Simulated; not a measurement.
# Sn4SeS3: properties of a relaxed candidate, part 3 of 4

This session takes a relaxed cell of Sn4SeS3 and sets out to compute bands, density of states and charges, tighten the relaxation, test it by its phonons and get its elastic tensor.

DFT PBE, scalar-relativistic, plane waves, PAW. Earlier steps stand in the parts before.

**7. Zone-centre modes**

File input.yaml:

```yaml
crystal:
  lattice:
    - [2.0872500021, 1.2050743506, 13.6251046995]
    - [-2.0872500021, 1.2050743506, 13.6251046995]
    - [0.0, -2.4101487012, 13.6251046995]
  atoms:
    - { symbol: Sn, position: [0.6224698, 0.6224698, 0.6224698] }
    - { symbol: Sn, position: [0.8741591413, 0.8741591413, 0.8741591413] }
    - { symbol: Sn, position: [0.1258408587, 0.1258408587, 0.1258408587] }
    - { symbol: Sn, position: [0.3775302, 0.3775302, 0.3775302] }
    - { symbol: Se, position: [0.0, 0.0, 0.0] }
    - { symbol: S, position: [0.2483594915, 0.2483594915, 0.2483594915] }
    - { symbol: S, position: [0.5, 0.5, 0.5] }
    - { symbol: S, position: [0.7516405085, 0.7516405085, 0.7516405085] }
basis:
  ecutwfc: 420
kpoints:
  mp_grid: { grid: [12, 12, 12] }
hamiltonian:
  xc: pbe
scf:
  occupations: { method: gaussian, width: 0.01 }
output:
  eigenvalues: true
phonons:
  method: dfpt
  eigenvectors: true
```

Command:

```
$ dft run input.yaml --threads 4 --pin off --max-ram 8192MiB --backend cpu --events-out ev --progress --plain --runs-dir out
```

The log of the run:

```text
Warning: RAYON_NUM_THREADS=4 ignored (pool sized by the plan → 4); use --threads N
Engine: dft, aarch64-unknown-linux-gnu
Pseudopotentials: kind: paw
Pseudopotential: Sn, paw, valence charge 14, recommended cutoff 420 eV (normal), Sn.paw
Pseudopotential: Se, paw, valence charge 16, recommended cutoff 420 eV (normal), Se.paw
Pseudopotential: S, paw, valence charge 6, recommended cutoff 420 eV (normal), S.paw
Functional definition: PBE
  parameter kappa = 0.804
  parameter beta = 0.06672455060314922
  exchange = pbe_x(kappa = kappa, mu = beta*pi^2/3)
  correlation = pbe_c(beta = beta)
Crystal: 8 atoms, lattice volume = 205.627 Å³
Basis set: ecut = 420 eV, 3951 PW (Γ), exchange–correlation on 192×192×192 points (8 copies of the dense FFT grid, shifted against one another)
Bands: 54, of which v1, the nominal top of the filled ones, is band 45 counted from 1 (44 counted from 0)
Symmetry: 12 space group operations
k-points: 476 of 1728 (irreducible under 2 space group operations, time reversal used)
Non-local potential: Sn, projectors of the file, l = 0: 2, l = 1: 2, l = 2: 2, l = 3: 2
Non-local potential: Se, projectors of the file, l = 0: 2, l = 1: 2, l = 2: 3, l = 3: 1
Non-local potential: S, projectors of the file, l = 0: 2, l = 1: 2, l = 2: 2
PAW form: soft (Blöchl's): semilocal exchange-correlation on the pseudo side does not see the compensation charge
PAW one-centre angular grid: Sn, 590 points (default); XC on 64 Gauss nodes
PAW one-centre angular grid: Se, 590 points (default); XC on 64 Gauss nodes
PAW one-centre angular grid: S, 110 points (default); XC on 64 Gauss nodes
Initial density: superposition of atomic densities (neutral atoms: chi_scale 0, normalization atom), corrected by the library's trained network
Initial wavefunctions: pseudopotential atomic-orbital guess
Functional: x = pbe(κ = 0.804, μ = 0.2195149727645171), c = pbe(β = 0.06672455060314922)
SCF iter   1: F=—  HF=-32275.426877 eV  |F-HF|=—  |Δ(HF+E_count)|=         —  Δρ=8.33e-4  dr2=2.54e-3  ethr=1.77e-3  ⟨swp⟩=6.1  Hψ=99382  notcnv=0
preconditioner: auto → Resta (q_TF=auto, 2.377 Å⁻¹)  ε∞=3.0  [insulator: Δε(μ)=0.231 eV  Ē_g=16.186 eV  σ=0.010 eV  W_gap=1.00  n_scr=52 (ndim 8)  ℏωp=23.2 eV  f_vac=0.001  D(μ)=0.00/eV (n_scr^D=0)  ε∞_Penn≈3.0]
SCF iter   2: F=—  HF=-32275.423959 eV  |F-HF|=—  |Δ(HF+E_count)|=   2.92e-3  Δρ=5.60e-4  dr2=7.90e-4  ethr=2.83e-6  ⟨swp⟩=2.6  Hψ=54738  notcnv=0  defer=1719
SCF iter   3: F=—  HF=-32275.424018 eV  |F-HF|=—  |Δ(HF+E_count)|=   5.94e-5  Δρ=1.88e-4  dr2=9.02e-5  ethr=8.78e-7  ⟨swp⟩=2.1  Hψ=45590  notcnv=0  defer=1719
SCF iter   4: F=—  HF=-32275.424048 eV  |F-HF|=—  |Δ(HF+E_count)|=   2.96e-5  Δρ=6.99e-5  dr2=9.26e-6  ethr=1.00e-7  ⟨swp⟩=2.0  Hψ=45405  notcnv=0  defer=1719
SCF iter   5: F=—  HF=-32275.424050 eV  |F-HF|=—  |Δ(HF+E_count)|=   2.34e-6  Δρ=1.74e-5  dr2=8.26e-7  ethr=1.03e-8  ⟨swp⟩=2.0  Hψ=45405  notcnv=0  defer=1719
SCF iter   6: F=—  HF=-32275.423957 eV  |F-HF|=—  |Δ(HF+E_count)|=   9.33e-5  Δρ=6.55e-6  dr2=8.80e-8  ethr=9.18e-10  ⟨swp⟩=2.0  Hψ=45405  notcnv=0  defer=1719
SCF iter   7: F=—  HF=-32275.423957 eV  |F-HF|=—  |Δ(HF+E_count)|=   2.10e-7  Δρ=1.56e-6  dr2=5.92e-9  ethr=9.77e-11  ⟨swp⟩=2.9  Hψ=42825  notcnv=0  defer=1719
SCF iter   8: F=—  HF=-32275.423957 eV  |F-HF|=—  |Δ(HF+E_count)|=  5.46e-10  Δρ=3.71e-7  dr2=6.20e-10  ethr=6.57e-12  ⟨swp⟩=2.0  Hψ=45405  notcnv=0  defer=1719
SCF iter   9: F=—  HF=-32275.423957 eV  |F-HF|=—  |Δ(HF+E_count)|=  1.67e-10  Δρ=1.13e-7  dr2=1.91e-10  ethr=1.00e-12  ⟨swp⟩=2.0  Hψ=45405  notcnv=0  defer=1719
SCF iter  10: F=-32275.423957 eV  HF=-32275.423957 eV  |F-HF|=7.28e-12  |Δ(HF+E_count)|=  2.18e-11  Δρ=3.69e-8  dr2=2.83e-12  ethr=1.00e-12  ⟨swp⟩=10.0  Hψ=146478  notcnv=0
SCF 1 converged in 10 iterations: F = -32275.423957 eV  dr2 = 2.83e-12
DFPT response loops at Γ: preconditioner auto → Resta (q_TF=auto, 2.377 Å⁻¹)  ε∞=16.1 (no band partly filled); β = 1.00, the filter's whole step (`scf.mixing.beta` (0.50) is not read by the response loops at its default; to damp them type it under 1.00, their step now; it binds the ground state too); Broyden in place of MSR1
the run's response loops start from zero, take more passes and end by a threshold: the memory limit or budget leaves too little room for the subspace of the ground state's own states beside the solves, or none could be made (phonons.method)
```

Run time: 45 min. Hardware: 4 threads of Arm Neoverse V1, shared host.

The run hit its time limit, so its numbers aren't used.

[end of part 3 of 4]
